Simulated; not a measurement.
# CH4BFOSi: vertical energies of changing the electron count in Python

What does it cost to change the electron count of CH4BFOSi? The task is vertical energies of changing the electron count, for CH4BFOSi. SMILES: FB1OC[SiH2]1.

Program: an electronic-structure code, driven from Python. Level of theory: PBE/def2-SVPD. These are calculated values, not measurements.

**1. The structure**

Bond lengths: F1–B2 1.389 Å, B2–O3 1.468 Å, O3–C4 1.390 Å, B2–Si5 1.967 Å, C4–Si5 1.851 Å, C4–H6 1.042 Å, C4–H7 1.137 Å, Si5–H8 1.426 Å, Si5–H9 1.430 Å. Angles (14 of 16 angles, heavy atoms first): F1–B2–O3 130.9°, F1–B2–Si5 131.0°, O3–B2–Si5 87.2°, B2–O3–C4 105.4°, O3–C4–Si5 94.3°, B2–Si5–C4 73.0°, O3–C4–H6 116.0°, O3–C4–H7 108.8°, Si5–C4–H6 111.9°, Si5–C4–H7 108.7°, B2–Si5–H8 112.9°, B2–Si5–H9 111.3°, C4–Si5–H8 114.9°, C4–Si5–H9 111.2°.

No structure file is read: the coordinates are typed or built in the script.

**2. The code**

File ip.py:

```python
import dft

BASIS = "def2-SVPD"
FUNCTIONAL = "pbe"


def total_energy(molecule, charge=0, unpaired=0):
    calc = (
        molecule.calculation()
        .basis(gaussian=BASIS)
        .functional(FUNCTIONAL)
    )
    if charge:
        calc = calc.charge(charge)
    if unpaired:
        calc = calc.spin("collinear", total=unpaired)
    return calc.run(threads=1, backend="cpu").report["free_energy_ev"]


def main() -> None:
    mol = (
        dft.Crystal.molecule()
        .atom("F", [-1.4205, 1.905, 1.2096])
        .atom("B", [-0.3977, 1.1991, 0.5881])
        .atom("O", [0.7021, 0.4054, 1.1507])
        .atom("C", [0.8529, -0.6762, 0.2913])
        .atom("Si", [-0.4359, -0.0875, -0.8996])
        .atom("H", [1.7858, -0.7728, -0.1626])
        .atom("H", [0.4694, -1.6121, 0.8097])
        .atom("H", [-1.629, -0.8685, -0.9266])
        .atom("H", [0.1614, 0.4614, -2.0776])
    )

    parent = total_energy(mol, 0, 0)
    cation = total_energy(mol, 1, 1)
    print(f"E(N)   = {parent:.5f} eV")
    print(f"E(N-1) = {cation:.5f} eV  (1 unpaired)")
    print(f"vertical ionisation energy {cation - parent:.3f} eV")
    anion = total_energy(mol, -1, 1)
    print(f"E(N+1) = {anion:.5f} eV  (1 unpaired)")
    print(f"vertical electron affinity {parent - anion:.3f} eV" + ("" if anion < parent else " (unbound in this basis)"))
    print(f"fundamental gap IP - EA = {cation + anion - 2 * parent:.3f} eV")


if __name__ == "__main__":
    main()
```

**3. What the engine is handed**

The package turns the script's settings into the engine's input (first run):

```yaml
crystal:
  periodic: [false, false, false]
  atoms:
    - { symbol: F, position_ang: [-1.4205, 1.905, 1.2096] }
    - { symbol: B, position_ang: [-0.3977, 1.1991, 0.5881] }
    - { symbol: O, position_ang: [0.7021, 0.4054, 1.1507] }
    - { symbol: C, position_ang: [0.8529, -0.6762, 0.2913] }
    - { symbol: Si, position_ang: [-0.4359, -0.0875, -0.8996] }
    - { symbol: H, position_ang: [1.7858, -0.7728, -0.1626] }
    - { symbol: H, position_ang: [0.4694, -1.6121, 0.8097] }
    - { symbol: H, position_ang: [-1.629, -0.8685, -0.9266] }
    - { symbol: H, position_ang: [0.1614, 0.4614, -2.0776] }
basis:
  gaussian:
    orbitals: def2-SVPD
hamiltonian:
  xc: pbe
```

**4. The run**

Launch:

```
> python ip.py
```

What it wrote:

```text
E(N)   = -14402.11180 eV
E(N-1) = -14392.51787 eV  (1 unpaired)
vertical ionisation energy 9.594 eV
E(N+1) = -14401.65274 eV  (1 unpaired)
vertical electron affinity -0.459 eV (unbound in this basis)
fundamental gap IP - EA = 10.053 eV
```

It took 30 s on 1 thread of Arm Neoverse V2, shared host; peak memory 0.33 GiB.

**5. What changed from run to run**

The engine's inputs for the other runs:

Run 2, against run 1:

```diff
@@ -17,0 +18,4 @@
+magnetization:
+  spin_polarized: true
+  initial_magnetization: 1.0
+total_charge: 1.0
```

Run 3, against run 1:

```diff
@@ -17,0 +18,4 @@
+magnetization:
+  spin_polarized: true
+  initial_magnetization: 1.0
+total_charge: -1.0
```

**6. The runs side by side**

The 3 runs, in the order started:

```
run               system  unpaired or total moment  energy (eV)  <S²>  SCF cycles  CPU time (s)
  1             CH4BFOSi                   not set  -14402.1118  0.00          19           3.7
  2  CH4BFOSi, charge +1                         1  -14392.5179  0.75          31           9.4
  3  CH4BFOSi, charge -1                         1  -14401.6527  0.75          51            17
```

Totals carry meaning only in balanced differences at one level of theory.

**7. What came out**

| quantity | value |
| --- | --- |
| vertical ionisation energy | 9.594 eV |
| vertical electron affinity | -0.459 eV |
| runs compared | 3 |

What this shows: The ionisation energy is a difference of two total energies at the neutral geometry. The added electron isn't bound in this basis, so the negative affinity reflects the basis as much as the molecule. At this unrelaxed geometry removing an electron costs 9.59 eV and an added one is unbound in this basis (by 0.46 eV). The geometry is a force-field or estimated start, not a minimum of this method, and the basis set is short of its limit. All parts are taken at fixed geometry, without zero-point energy. At an unrelaxed start these energies can be a whole eV from those at the minimum, and a small affinity can change sign. A negative electron affinity means that the anion is unbound here; its size hangs on the basis and tends to about zero as the basis grows, and so does its part in any gap built on it.
